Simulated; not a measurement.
# VSn3: a trial structure relaxed, part 2 of 2

Where does VSn3 go from the start given, Cu3Au (L1_2) type (Pm-3m, No. 221)?

DFT PBE, scalar-relativistic, plane waves, PAW.

## 5. Results

The summary covers parts 1 to 2. Changes of volume or cell count from the first structure of part 1.

Formation energies count from the elements, computed with the same settings in runs not shown here.

```
                          quantity                                                                      value
                              cell  a = 4.550 Å, b = 4.550 Å, c = 4.550 Å, α = 90.00°, β = 90.00°, γ = 90.00°
                       space group                                                            Pm-3m (No. 221)
                            volume                                                              23.56 Å³/atom
                   gap on the mesh                                                               none (metal)
formation energy from the elements                                                             +0.325 eV/atom
                    largest moment                                                                    2.75 μB
```

What this shows: The space group stayed Pm-3m, and from the first guess the volume went from 22.00 to 23.56 Å³/atom. The formation energy of +0.32 eV/atom is positive, so the elements lie lower than this structure; another structure of the compound can lie lower.
